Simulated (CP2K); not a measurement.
**CH5NOSi (SMILES O/C=N/[SiH3]): GFN1-xTB**

What is the vertical singlet–triplet gap of CH5NOSi at GFN1-xTB? 

Program for the calculation: CP2K 2026.2.

4 further runs of the same task are left out: 2 that didn't finish, 2 set aside as unsound or not needed.

## 1. Starting point

CH5NOSi: 9 atoms, total charge 0, spin state singlet. SMILES: `O/C=N/[SiH3]`. The shape is that of a GFN2-xTB optimisation. This is one conformer, not always the lowest.

Bond lengths: O1–C2 1.329 Å, C2–N3 1.250 Å, N3–Si4 1.723 Å, O1–H5 0.971 Å, C2–H6 1.095 Å, Si4–H7 1.465 Å, Si4–H8 1.464 Å, Si4–H9 1.460 Å. Some angles: O1–C2–N3 122.2°, C2–N3–Si4 132.4°, O1–C2–H6 110.2°, N3–C2–H6 127.7°, C2–O1–H5 109.2°, N3–Si4–H7 111.5°, N3–Si4–H8 110.8°, N3–Si4–H9 102.3°, H7–Si4–H8 109.0°, H7–Si4–H9 111.6°.

## 2. Energy and forces at GFN1-xTB

Input file molecule.xyz:

```xyz
9

O     -1.148870     2.128540     0.227990
C     -0.647940     0.927270     0.496460
N     -0.002630     0.271090    -0.349880
Si     0.748250    -1.279020    -0.292590
H     -0.926390     2.370690    -0.685360
H     -0.888170     0.639570     1.524940
H      1.750160    -1.350160     0.773260
H     -0.247020    -2.331850    -0.081280
H      1.362620    -1.376130    -1.613540
```

Input file run.inp:

```
&GLOBAL
 PROJECT run
 RUN_TYPE ENERGY_FORCE
 PRINT_LEVEL MEDIUM
&END GLOBAL
&FORCE_EVAL
 METHOD QUICKSTEP
 &DFT
  &QS
   METHOD XTB
   EPS_DEFAULT 1.0E-10
   &XTB
    GFN_TYPE 1
    CHECK_ATOMIC_CHARGES F
   &END XTB
  &END QS
  # isolated system
  &POISSON
   PERIODIC NONE
   POISSON_SOLVER ANALYTIC
  &END POISSON
  # SCF settings
  &SCF
   SCF_GUESS ATOMIC
   EPS_SCF 1.0E-06
   MAX_SCF 80
   ADDED_MOS 8
   &DIAGONALIZATION
    ALGORITHM STANDARD
   &END DIAGONALIZATION
   &MIXING
    METHOD BROYDEN_MIXING
    ALPHA 0.2
    NBUFFER 8
   &END MIXING
  &END SCF
  # extra output
  &PRINT
   &MOMENTS
    PERIODIC F
    REFERENCE COM
    MAX_MOMENT 1
   &END MOMENTS
   &MO ON
    ENERGIES T
    OCCUPATION_NUMBERS T
    NDIGITS 6
    &EACH
     QS_SCF 0
    &END EACH
    ADD_LAST NUMERIC
   &END MO
   &HIRSHFELD OFF
   &END HIRSHFELD
  &END PRINT
 &END DFT
 # structure
 &SUBSYS
  # box in angstrom
  &CELL
   ABC 10.9 12.7 11.1
   PERIODIC NONE
  &END CELL
  &TOPOLOGY
   COORD_FILE_NAME molecule.xyz
   COORD_FILE_FORMAT XYZ
   &CENTER_COORDINATES
   &END CENTER_COORDINATES
  &END TOPOLOGY
 &END SUBSYS
 &PRINT
  &FORCES ON
  &END FORCES
 &END PRINT
&END FORCE_EVAL
```

Command:

```sh
$ OMP_NUM_THREADS=1 cp2k.psmp run.inp > run.out
```

What it wrote:

```text
CP2K| version string:                                       CP2K version 2026.2
[...]
 GLOBAL| Method name                                                        CP2K
[...]
 GLOBAL| Run type                                                   ENERGY_FORCE
[...]
                             - Atoms:                                          9
[...]
                             - Spherical basis functions:                     31
[...]
 Number of electrons:                                                         24
[...]
     1 NoMix/Diag. 0.20E+00    0.0     1.18287622       -14.3625932424 -1.44E+01
[...]
    28 Broy./Diag. 0.20E+00    0.0     0.00000029       -14.5738302352 -2.88E-07
  *** SCF run converged in    28 steps ***
[...]
 TB_DIPOLE| Moment [Debye]         -0.32191490       0.54442848       0.13516133
 TB_DIPOLE| Derivative [a.u.]       0.00000000       0.00000000       0.00000000
[...]
 ENERGY| Total FORCE_EVAL ( QS ) energy [hartree]            -14.573830281792089
 FORCES| Atomic forces [hartree/bohr]
 FORCES|   Atom     x               y               z               |f|
 FORCES|      1 -2.25874326E-03  6.34779837E-03 -2.50881131E-03   7.18961747E-03
 FORCES|      2 -1.35323323E-02  1.48945120E-02  1.65056563E-02   2.60270474E-02
 FORCES|      3  1.26657856E-02 -2.10120664E-02 -6.16819653E-03   2.52977412E-02
 FORCES|      4  3.51012063E-03 -1.85002221E-03 -7.00173100E-03   8.04784232E-03
 FORCES|      5  7.36587097E-05  2.50100926E-04 -7.13055108E-04   7.59225702E-04
 FORCES|      6 -3.61109555E-04  5.07277865E-06  1.27064630E-03   1.32097232E-03
 FORCES|      7 -3.22770967E-03 -4.72095971E-05 -4.32531178E-03   5.39709742E-03
 FORCES|      8  3.93167872E-03  3.42189192E-03 -1.39822531E-03   5.39652443E-03
 FORCES|      9 -8.01348810E-04 -2.01007771E-03  4.33902845E-03   4.84868438E-03
 FORCES| Sum    -4.30428262E-17 -2.68882139E-17  6.24500451E-17
 FORCES| Total atomic force                                       8.04715420E-17
[...]
```

Run time: 1 s. Hardware: 1 thread of Intel Xeon Platinum 8488C (Sapphire Rapids), shared host; peak memory 0.19 GiB.

## 3. The triplet

molecule.xyz is that of step 2.

Input file mol.inp:

```
&GLOBAL
  PROJECT mol
  RUN_TYPE ENERGY_FORCE
  PRINT_LEVEL MEDIUM
&END GLOBAL

&FORCE_EVAL
  METHOD QUICKSTEP
  &DFT
    MULTIPLICITY 3
    LSD T
    &QS
      METHOD XTB
      EPS_DEFAULT 1.0E-10
      &XTB
        GFN_TYPE 1
        CHECK_ATOMIC_CHARGES F
      &END XTB
    &END QS
    # cluster boundary conditions
    &POISSON
      PERIODIC NONE
      POISSON_SOLVER ANALYTIC
    &END POISSON
    &SCF
      SCF_GUESS ATOMIC
      EPS_SCF 1.0E-06
      MAX_SCF 30
      &OT
        MINIMIZER DIIS
        PRECONDITIONER FULL_ALL
      &END OT
      &OUTER_SCF
        EPS_SCF 1.0E-06
        MAX_SCF 5
      &END OUTER_SCF
    &END SCF
    &PRINT
      &MOMENTS
        PERIODIC F
        REFERENCE COM
        MAX_MOMENT 1
      &END MOMENTS
      &MO_CUBES
        NLUMO 3
        NHOMO -1
        WRITE_CUBE F
      &END MO_CUBES
      &HIRSHFELD OFF
      &END HIRSHFELD
    &END PRINT
  &END DFT
  # atoms, cell and kinds
  &SUBSYS
    &CELL
      ABC 10.9 12.7 11.1
      PERIODIC NONE
    &END CELL
    &TOPOLOGY
      COORD_FILE_NAME molecule.xyz
      COORD_FILE_FORMAT XYZ
      &CENTER_COORDINATES
      &END CENTER_COORDINATES
    &END TOPOLOGY
  &END SUBSYS
  &PRINT
    &FORCES ON
    &END FORCES
  &END PRINT
&END FORCE_EVAL
```

Command:

```sh
$ OMP_NUM_THREADS=1 cp2k.psmp mol.inp > mol.out
```

What it wrote:

```text
CP2K| version string:                                       CP2K version 2026.2
[...]
 GLOBAL| Method name                                                        CP2K
[...]
 GLOBAL| Run type                                                   ENERGY_FORCE
[...]
                             - Atoms:                                          9
[...]
                             - Spherical basis functions:                     31
[...]
 Number of electrons:                                                         13
[...]
     1 OT DIIS     0.15E+00    0.0     0.04529392       -14.2992259786 -1.43E+01
[...]
    15 OT DIIS     0.15E+00    0.0     0.00000076       -14.4165895389 -2.16E-10
  *** SCF run converged in    15 steps ***
[...]
 TB_DIPOLE| Moment [Debye]          0.42466563      -0.59131434      -0.31516579
 TB_DIPOLE| Derivative [a.u.]       0.00000000       0.00000000       0.00000000
[...]
 ENERGY| Total FORCE_EVAL ( QS ) energy [hartree]            -14.416589539043091
 FORCES| Atomic forces [hartree/bohr]
 FORCES|   Atom     x               y               z               |f|
 FORCES|      1 -2.42308617E-02  6.00600252E-02 -1.49936267E-02   6.64766886E-02
 FORCES|      2 -5.28348551E-02  3.77965869E-02  8.95141806E-02   1.10602407E-01
 FORCES|      3  7.45162246E-02 -1.01447130E-01 -6.11897532E-02   1.39958472E-01
 FORCES|      4  2.07050551E-03  8.63408956E-03 -1.71911988E-02   1.93486902E-02
 FORCES|      5 -1.10725131E-03 -2.61076799E-04  3.40933028E-03   3.59412014E-03
 FORCES|      6  4.19667186E-03 -7.13441143E-03 -2.43660120E-03   8.62837798E-03
 FORCES|      7 -2.47766681E-03  1.68361384E-03 -1.51946615E-03   3.35889354E-03
 FORCES|      8  1.02233082E-03  2.53367952E-03  1.76198758E-04   2.73783459E-03
 FORCES|      9 -1.15509791E-03 -1.86537677E-03  4.23093647E-03   4.76599466E-03
 FORCES| Sum    -2.58040117E-17 -2.69749501E-16  3.68628739E-16
 FORCES| Total atomic force                                       4.57512609E-16
[...]
```

Run time: 1.2 s. Hardware: 1 thread of Intel Xeon Platinum 8488C (Sapphire Rapids), shared host; peak memory 0.2 GiB.

## 4. Summary of results

Level: GFN1-xTB.

| quantity | value |
| --- | --- |
| singlet: total energy | -14.57383 Eh |
| singlet: dipole moment (from atomic charges alone) | 0.65 D |
| singlet: HOMO energy | -11.31 eV |
| singlet: LUMO energy | -7.51 eV |
| singlet: HOMO–LUMO gap | 3.80 eV |
| singlet: dispersion energy | -6.46 kJ/mol |
| singlet: largest force on an atom | 1.338 eV/Å |
| triplet: total energy | -14.41659 Eh |
| triplet: dipole moment (from atomic charges alone) | 0.79 D |
| triplet: HOMO energy (highest over α and β) | -6.86 eV |
| triplet: dispersion energy | -6.46 kJ/mol |
| triplet: largest force on an atom | 7.197 eV/Å |
| vertical energy of the triplet above the singlet | 4.279 eV |

In words: The method runs without spin polarisation, so open shells lack the exchange term that lowers high spin: such gaps come out too high and can have the wrong sign. The largest force (singlet) is 1.34 eV/Å: the shape isn't a stationary point for this species at this level. At this shape the triplet lies 4.28 eV (99 kcal/mol) above the singlet. The dipole (singlet) comes from point charges on the atoms alone, without atomic dipoles, so it is partial. The dipole (triplet) comes from point charges on the atoms alone, without atomic dipoles, so it is partial.
